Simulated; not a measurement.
**AlH₄NOTe with the probe Na+: a probe moved round a molecule**

Aim: map the energy of AlH₄NOTe (SMILES [NH2][Al]([OH])[TeH]) with the probe Na+ over two coordinates, and find its wells, ridges and stiffness.

Method: RKS r2SCAN-D4/def2-SVP; program: unnamed code.

### Step 1. Where the work starts

8 atoms, charge 0, spin multiplicity 1.

Atoms are counted from 1 here; the program's logs count them from 0.

Bond lengths: N1–Al2 1.781 Å, N1–H5 1.022 Å, N1–H6 1.022 Å, Al2–O3 1.719 Å, Al2–Te4 2.543 Å, O3–H7 0.969 Å, Te4–H8 1.683 Å. Angles: Al2–N1–H5 125.5°, Al2–N1–H6 124.5°, H5–N1–H6 109.9°, N1–Al2–O3 124.1°, N1–Al2–Te4 122.2°, O3–Al2–Te4 113.7°, Al2–O3–H7 125.1°, Al2–Te4–H8 89.9°.

As a file:

```tsv
atom	x (Å)	y (Å)	z (Å)
N1	-0.46231	1.22419	-0.23776
Al2	0.38788	-0.30808	0.08126
O3	2.09312	-0.44833	0.24413
Te4	-0.85062	-2.51336	0.34909
H5	-0.01592	2.11212	-0.47679
H6	-1.47854	1.33133	-0.24717
H7	2.71006	0.29663	0.29984
H8	-2.29168	-1.75160	-0.06851
```

This geometry comes from a loose relaxation at PBE in a small basis, which is not shown.

### Step 2. Geometry optimisation

The input, input.yaml:

```yaml
crystal:
  periodic: [false, false, false]
  atoms:
    - { symbol: "N", position_ang: [-0.462305, 1.224193, -0.237756] }
    - { symbol: Al, position_ang: [0.387881, -0.308084, 0.081259] }
    - { symbol: O, position_ang: [2.093117, -0.448334, 0.244134] }
    - { symbol: Te, position_ang: [-0.850623, -2.513356, 0.349093] }
    - { symbol: H, position_ang: [-0.015916, 2.112117, -0.476792] }
    - { symbol: H, position_ang: [-1.478538, 1.331327, -0.247167] }
    - { symbol: H, position_ang: [2.710061, 0.296632, 0.299841] }
    - { symbol: H, position_ang: [-2.291677, -1.751595, -0.068512] }
basis:
  gaussian: { orbitals: def2-SVP }
hamiltonian:
  xc: r2scan
  dispersion: d4
output:
  forces: true
relax:
  f_tol: 0.003
  max_steps: 120
```

The run is started by

```
$ dft run input.yaml --threads 1 --pin off --max-ram 2560MiB --backend cpu --events-out ev --progress --plain --runs-dir out
```

The log of the run (excerpt; [...] marks lines left out):

```text
Warning: RAYON_NUM_THREADS=1 ignored (pool sized by the plan → 1); use --threads N
[...]
Functional definition: r2SCAN
[...]
1060 factors; their error is unknown
[...]
mean field -17491.10055525 eV, -642.7860895115 hartree, gradient 1.2e-5 eV, S^2 0.000000; 0 other end points of the search recorded, 0 dependent functions left out
[...]
reference -17491.10056577 eV, -642.7860898981 hartree; 28, 28 occupied and 64, 64 virtual orbitals, 1060 factors
relax step   1: F+E_penalty+E_count = -17491.14135151 eV  Δ(F+E_penalty+E_count) = +0.000e0 eV  max|allowed force component| = 3.990e-1 eV/Å  Δτ_max = 0.0000 Å  (29 SCF iters, accepted)
[...]
relax step   3: F+E_penalty+E_count = -17491.15298022 eV  Δ(F+E_penalty+E_count) = -3.362e-3 eV  max|allowed force component| = 9.793e-2 eV/Å  Δτ_max = 0.0163 Å  (30 SCF iters, accepted)
[...]
relax step   5: F+E_penalty+E_count = -17491.15628638 eV  Δ(F+E_penalty+E_count) = -8.609e-4 eV  max|allowed force component| = 3.901e-2 eV/Å  Δτ_max = 0.0337 Å  (29 SCF iters, accepted)
[...]
relax step   7: F+E_penalty+E_count = -17491.15654612 eV  Δ(F+E_penalty+E_count) = -2.597e-4 eV  max|allowed force component| = 6.357e-3 eV/Å  Δτ_max = 0.0153 Å  (29 SCF iters, accepted)
[...]
relax step   9: F+E_penalty+E_count = -17491.15658407 eV  Δ(F+E_penalty+E_count) = -4.822e-6 eV  max|allowed force component| = 1.377e-2 eV/Å  Δτ_max = 0.0094 Å  (30 SCF iters, accepted)
[...]
relax step  10: F+E_penalty+E_count = -17491.15658958 eV  Δ(F+E_penalty+E_count) = -5.513e-6 eV  max|allowed force component| = 4.763e-3 eV/Å  Δτ_max = 0.0022 Å  (24 SCF iters, accepted)
[...]
relax step  11: F+E_penalty+E_count = -17491.15659153 eV  Δ(F+E_penalty+E_count) = -1.948e-6 eV  max|allowed force component| = 1.625e-4 eV/Å  Δτ_max = 0.0010 Å  (22 SCF iters, accepted)
1060 factors; their error is unknown
[...]
mean field -17491.11560948 eV, -642.7866427442 hartree, gradient 1.6e-5 eV, S^2 0.000000; 1 other end points of the search recorded, 0 dependent functions left out
[...]
reference -17491.11561994 eV, -642.7866431289 hartree; 28, 28 occupied and 64, 64 virtual orbitals, 1060 factors
Total energy: -17491.15660200 eV, -642.7881491916 hartree
Atom 0 at    -0.468973     1.212344    -0.256090 Å, force    -0.000054    -0.000056    -0.000018 eV/Å
Atom 1 at     0.385534    -0.300978     0.081691 Å, force     0.000145    -0.000094     0.000040 eV/Å
Atom 2 at     2.069024    -0.421530     0.287111 Å, force    -0.000163    -0.000095     0.000010 eV/Å
Atom 3 at    -0.839643    -2.501868     0.300254 Å, force     0.000001    -0.000031    -0.000039 eV/Å
Atom 4 at    -0.036927     2.125871    -0.355917 Å, force     0.000109     0.000085     0.000060 eV/Å
Atom 5 at    -1.472946     1.297114    -0.380113 Å, force    -0.000051     0.000029    -0.000081 eV/Å
Atom 6 at     2.744611     0.258441     0.253187 Å, force    -0.000016     0.000132    -0.000034 eV/Å
Atom 7 at    -2.288679    -1.726495     0.013979 Å, force     0.000029     0.000030     0.000063 eV/Å
Dipole moment:     0.021860     0.677101    -0.106301 e Å
```

It took 77 s on 1 thread of Arm Neoverse V2, shared host; peak memory 0.17 GiB.

Relaxation path:

```tsv
step	energy from step 1 (eV)	largest force component (eV/Å)
1	0.0000	0.3990
2	-0.0083	0.2197
3	-0.0116	0.0979
4	-0.0141	0.0781
5	-0.0149	0.0390
6	-0.0145	0.0286
7	-0.0152	0.0064
8	-0.0152	0.0010
9	-0.0152	0.0138
10	-0.0152	0.0048
11	-0.0152	0.0002
```

Close pairs (by a distance rule), those that changed most:

```tsv
bond	before (Å)	after (Å)	change (Å)
Al2–O3	1.719	1.700	-0.018
Al2–Te4	2.543	2.528	-0.015
Te4–H8	1.683	1.668	-0.014
N1–Al2	1.781	1.770	-0.011
O3–H7	0.969	0.959	-0.010
N1–H6	1.022	1.015	-0.007
N1–H5	1.022	1.015	-0.007
```

### Step 3. Plan of the scan

The probe is moved over the molecule's main plane (x and y are the axes of that plane, centred on the molecule).

The axes are (1) x of the probe's Na atom: 13 values from −5.64 Å; (2) y of the probe's Na atom: 13 values from −5.64 Å.

Nothing else is relaxed (molecule and probe rigid). Energies count from molecule and probe far apart, each relaxed in its own basis (no counterpoise correction). Points are written as (first, second).

The probe Na+ moves over a plane: the molecule's main plane. The molecule is turned into the frame of its main axes, as the inputs below show.

Below, 3 of the grid's runs; all are launched alike.

### Step 4. Grid point (2.82 Å, −3.76 Å)

The input, input.yaml:

```yaml
crystal:
  periodic: [false, false, false]
  atoms:
    - { symbol: "N", position_ang: [-1.315979, 1.382197, -2.0e-06] }
    - { symbol: Al, position_ang: [-0.225677, -0.012674, 6.0e-06] }
    - { symbol: O, position_ang: [-0.746111, -1.631321, -2.0e-06] }
    - { symbol: Te, position_ang: [2.287768, 0.261798, -1.0e-06] }
    - { symbol: H, position_ang: [-2.330553, 1.339758, 0.000645] }
    - { symbol: H, position_ang: [-1.017565, 2.352495, -0.00054] }
    - { symbol: H, position_ang: [-1.634242, -1.993469, -0.000762] }
    - { symbol: H, position_ang: [2.109131, 1.920396, 0.001436] }
    - { symbol: Na, position_ang: [2.82, -3.76, 0.0] }
total_charge: 1
basis:
  gaussian: { orbitals: def2-SVP }
hamiltonian:
  xc: r2scan
  dispersion: d4
output:
  forces: true
```

The run is started by

```
$ dft run input.yaml --threads 1 --pin off --max-ram 2560MiB --backend cpu --events-out ev --progress --plain --runs-dir out
```

The log of the run (excerpt; [...] marks lines left out):

```text
Warning: RAYON_NUM_THREADS=1 ignored (pool sized by the plan → 1); use --threads N
[...]
[... 1 set-up line as earlier in the session ...]
[...]
1235 factors; their error is unknown
[...]
mean field -21899.79959920 eV, -804.8027910532 hartree, gradient 7.2e-6 eV, S^2 0.000000; 0 other end points of the search recorded, 0 dependent functions left out
[...]
reference -21899.79962258 eV, -804.8027919125 hartree; 33, 33 occupied and 74, 74 virtual orbitals, 1235 factors
Total energy: -21899.86377293 eV, -804.8051493945 hartree
Atom 0 at    -1.315979     1.382197    -0.000002 Å, force     0.299818    -0.232845     0.000014 eV/Å
Atom 1 at    -0.225677    -0.012674     0.000006 Å, force    -0.552611     0.510541    -0.000007 eV/Å
Atom 2 at    -0.746111    -1.631321    -0.000002 Å, force     0.445860    -0.383311    -0.000042 eV/Å
Atom 3 at     2.287768     0.261798    -0.000001 Å, force     0.001801    -0.019186    -0.000371 eV/Å
Atom 4 at    -2.330553     1.339758     0.000645 Å, force    -0.028944    -0.004234    -0.000039 eV/Å
Atom 5 at    -1.017565     2.352495    -0.000540 Å, force    -0.025835     0.040654     0.000035 eV/Å
Atom 6 at    -1.634242    -1.993469    -0.000762 Å, force    -0.111710     0.028032    -0.000009 eV/Å
Atom 7 at     2.109131     1.920396     0.001436 Å, force     0.125345    -0.155051     0.000224 eV/Å
Atom 8 at     2.820000    -3.760000     0.000000 Å, force    -0.153723     0.215398     0.000195 eV/Å
Dipole moment:     0.596945    -2.795603    -0.000172 e Å
```

Wall time 9.6 s (1 thread of Arm Neoverse V2, shared host); peak memory 0.18 GiB.

Energy on the map's scale: −49 kJ/mol.

### Step 5. The run at (2.82 Å, 3.76 Å)

input.yaml: that of step 4 with these lines changed.

```diff
@@ -11,3 +11,3 @@
     - { symbol: H, position_ang: [2.109131, 1.920396, 0.001436] }
-    - { symbol: Na, position_ang: [2.82, -3.76, 0.0] }
+    - { symbol: Na, position_ang: [2.82, 3.76, 0.0] }
 total_charge: 1
```

The run is started by

```
$ dft run input.yaml --threads 1 --pin off --max-ram 2560MiB --backend cpu --events-out ev --progress --plain --runs-dir out
```

The log of the run (excerpt; [...] marks lines left out):

```text
Warning: RAYON_NUM_THREADS=1 ignored (pool sized by the plan → 1); use --threads N
[...]
[... 1 set-up line as earlier in the session ...]
[...]
1235 factors; their error is unknown
[...]
mean field -21899.52646960 eV, -804.7927537256 hartree, gradient 1.8e-5 eV, S^2 0.000000; 0 other end points of the search recorded, 0 dependent functions left out
[...]
reference -21899.52649144 eV, -804.7927545282 hartree; 33, 33 occupied and 74, 74 virtual orbitals, 1235 factors
Total energy: -21899.57521145 eV, -804.7945449556 hartree
Atom 0 at    -1.315979     1.382197    -0.000002 Å, force     0.500292     0.089277     0.000026 eV/Å
Atom 1 at    -0.225677    -0.012674     0.000006 Å, force    -1.065026    -0.411805    -0.000060 eV/Å
Atom 2 at    -0.746111    -1.631321    -0.000002 Å, force     0.442536     0.451023     0.000074 eV/Å
Atom 3 at     2.287768     0.261798    -0.000001 Å, force     0.458560    -0.249986    -0.000482 eV/Å
Atom 4 at    -2.330553     1.339758     0.000645 Å, force    -0.039005    -0.045777    -0.000019 eV/Å
Atom 5 at    -1.017565     2.352495    -0.000540 Å, force    -0.152373     0.009245     0.000002 eV/Å
Atom 6 at    -1.634242    -1.993469    -0.000762 Å, force    -0.057710    -0.083573    -0.000048 eV/Å
Atom 7 at     2.109131     1.920396     0.001436 Å, force    -0.313163    -0.103005     0.001031 eV/Å
Atom 8 at     2.820000     3.760000     0.000000 Å, force     0.225888     0.344601    -0.000523 eV/Å
Dipole moment:     0.522056     2.781977    -0.000223 e Å
```

It took 10 s on 1 thread of Arm Neoverse V2, shared host; peak memory 0.18 GiB.

Energy on the map's scale: −21 kJ/mol.

### Step 6. Grid point (0.94 Å, −2.82 Å)

input.yaml: that of step 5 with these lines changed.

```diff
@@ -11,3 +11,3 @@
     - { symbol: H, position_ang: [2.109131, 1.920396, 0.001436] }
-    - { symbol: Na, position_ang: [2.82, 3.76, 0.0] }
+    - { symbol: Na, position_ang: [0.94, -2.82, 0.0] }
 total_charge: 1
```

The run is started by

```
$ dft run input.yaml --threads 1 --pin off --max-ram 2560MiB --backend cpu --events-out ev --progress --plain --runs-dir out
```

The log of the run (excerpt; [...] marks lines left out):

```text
Warning: RAYON_NUM_THREADS=1 ignored (pool sized by the plan → 1); use --threads N
[...]
[... 1 set-up line as earlier in the session ...]
[...]
1235 factors; their error is unknown
[...]
mean field -21900.48206091 eV, -804.8278710586 hartree, gradient 7.3e-5 eV, S^2 0.000000; 0 other end points of the search recorded, 0 dependent functions left out
[...]
reference -21900.48207817 eV, -804.8278716929 hartree; 33, 33 occupied and 74, 74 virtual orbitals, 1235 factors
Total energy: -21900.53038770 eV, -804.8296470355 hartree
Atom 0 at    -1.315979     1.382197    -0.000002 Å, force     0.236669    -0.563631     0.000089 eV/Å
Atom 1 at    -0.225677    -0.012674     0.000006 Å, force    -0.384053     2.199291    -0.000020 eV/Å
Atom 2 at    -0.746111    -1.631321    -0.000002 Å, force    -0.164708    -0.837480    -0.000224 eV/Å
Atom 3 at     2.287768     0.261798    -0.000001 Å, force     0.171196    -0.106110    -0.000461 eV/Å
Atom 4 at    -2.330553     1.339758     0.000645 Å, force    -0.070300     0.039733    -0.000044 eV/Å
Atom 5 at    -1.017565     2.352495    -0.000540 Å, force     0.016118     0.050929     0.000003 eV/Å
Atom 6 at    -1.634242    -1.993469    -0.000762 Å, force    -0.411554     0.105306    -0.000040 eV/Å
Atom 7 at     2.109131     1.920396     0.001436 Å, force    -0.090286    -0.175567     0.000264 eV/Å
Atom 8 at     0.940000    -2.820000     0.000000 Å, force     0.696918    -0.712471     0.000433 eV/Å
Dipole moment:    -0.862728    -1.660492    -0.000178 e Å
```

Wall time 10 s (1 thread of Arm Neoverse V2, shared host); peak memory 0.18 GiB.

Energy on the map's scale: −113 kJ/mol.

### Step 7. All points together

116 points were computed, and 53 have no value (skipped by design, atoms too close, or no result). Energies in kJ/mol, from molecule and probe far apart, each relaxed in its own basis (no counterpoise correction):

```tsv
y of the probe's Na atom (Å) ↓, x of the probe's Na atom (Å) →	−5.64	−4.70	−3.76	−2.82	−1.88	−0.94	0.00	0.94	1.88	2.82	3.76	4.70	5.64
5.64	11	12	12	12	11	10	8	3	−1	−5	−6	−7	−7
4.70	13	14	12	9	8	9	5	−4	−12	−16	−15	−13	−11
3.76	15	14	7	2	40	–	22	−12	−7	−21	−32	−25	−18
2.82	17	14	12	–	–	–	–	–	–	–	−23	−43	−30
1.88	19	18	–	–	–	–	–	–	–	–	–	−52	−45
0.94	21	22	–	–	–	–	–	–	–	–	–	−19	−58
0.00	22	23	27	–	–	–	–	–	–	–	–	–	−63
−0.94	22	25	25	90	–	–	–	–	–	–	–	−53	−60
−1.88	22	26	37	–	–	–	–	–	–	–	−36	−64	−47
−2.82	19	24	31	–	–	–	–	−113	−90	−65	−57	−47	−34
−3.76	16	18	19	13	−5	−57	−106	−100	−69	−49	−39	−31	−25
−4.70	12	13	11	1	−20	−47	−61	−56	−43	−33	−27	−23	−19
−5.64	9	8	6	1	−10	−22	−29	−30	−26	−23	−20	−17	−15
```

The largest force on an atom (eV/Å) at each point:

| y of the probe's Na atom (Å) ↓, x of the probe's Na atom (Å) → | −5.64 | −4.70 | −3.76 | −2.82 | −1.88 | −0.94 | 0.00 | 0.94 | 1.88 | 2.82 | 3.76 | 4.70 | 5.64 |
| --- | --- | --- | --- | --- | --- | --- | --- | --- | --- | --- | --- | --- | --- |
| 5.64 | 0.44 | 0.52 | 0.60 | 0.68 | 0.72 | 0.69 | 0.60 | 0.54 | 0.53 | 0.53 | 0.52 | 0.48 | 0.44 |
| 4.70 | 0.53 | 0.66 | 0.88 | 1.12 | 1.16 | 1.11 | 0.89 | 0.74 | 0.75 | 0.77 | 0.73 | 0.65 | 0.55 |
| 3.76 | 0.63 | 0.85 | 1.31 | 1.83 | 2.36 | – | 1.70 | 1.07 | 1.09 | 1.14 | 1.06 | 0.89 | 0.72 |
| 2.82 | 0.73 | 1.05 | 1.67 | – | – | – | – | – | – | – | 1.46 | 1.20 | 0.91 |
| 1.88 | 0.80 | 1.20 | – | – | – | – | – | – | – | – | – | 1.47 | 1.11 |
| 0.94 | 0.83 | 1.23 | – | – | – | – | – | – | – | – | – | 2.25 | 1.23 |
| 0.00 | 0.83 | 1.19 | 1.88 | – | – | – | – | – | – | – | – | – | 1.22 |
| −0.94 | 0.82 | 1.18 | 1.89 | 3.37 | – | – | – | – | – | – | – | 1.42 | 1.10 |
| −1.88 | 0.79 | 1.14 | 1.79 | – | – | – | – | – | – | – | 1.84 | 1.14 | 0.89 |
| −2.82 | 0.73 | 1.02 | 1.54 | – | – | – | – | 2.23 | 1.39 | 1.05 | 0.94 | 0.82 | 0.67 |
| −3.76 | 0.65 | 0.86 | 1.19 | 1.86 | 2.58 | 2.33 | 2.10 | 1.71 | 1.04 | 0.75 | 0.65 | 0.57 | 0.50 |
| −4.70 | 0.56 | 0.70 | 0.89 | 1.27 | 1.73 | 1.94 | 1.74 | 1.28 | 0.82 | 0.57 | 0.48 | 0.43 | 0.38 |
| −5.64 | 0.47 | 0.56 | 0.67 | 0.85 | 1.05 | 1.14 | 1.05 | 0.83 | 0.59 | 0.44 | 0.37 | 0.34 | 0.30 |

### Step 8. Outcome

| quantity | value |
| --- | --- |
| lowest point | (0.94 Å, −2.82 Å) [nearest 1 O at 2.06 Å], −113 kJ/mol |
| highest computed point (blank points may lie higher) | (−2.82 Å, −0.94 Å), 204 kJ/mol above the lowest |
| largest force on an atom (eV/Å) | 0.30 at (5.64 Å, −5.64 Å) to 3.37 at (−2.82 Å, −0.94 Å); 2.23 at the lowest point |
| time for the whole task | 22 min on 1 thread, shared host |

**Reading.** The lowest computed point is at (0.94 Å, −2.82 Å) [nearest 1 O at 2.06 Å], −113 kJ/mol from molecule and probe far apart, each relaxed in its own basis (no counterpoise correction). The grid is coarse, so the lowest point of the scanned range may lie between grid points; coordinates that were held can hide deeper minima. The highest computed point, (−2.82 Å, −0.94 Å) [nearest 1 H at 1.59 Å], lies 204 kJ/mol above the lowest. Between some neighbouring points the energy changes steeply, from close contacts of the rigid frames or a change of state; the map doesn't tell which. No counterpoise correction was made, so wells between separate parts tend to come out somewhat too deep.
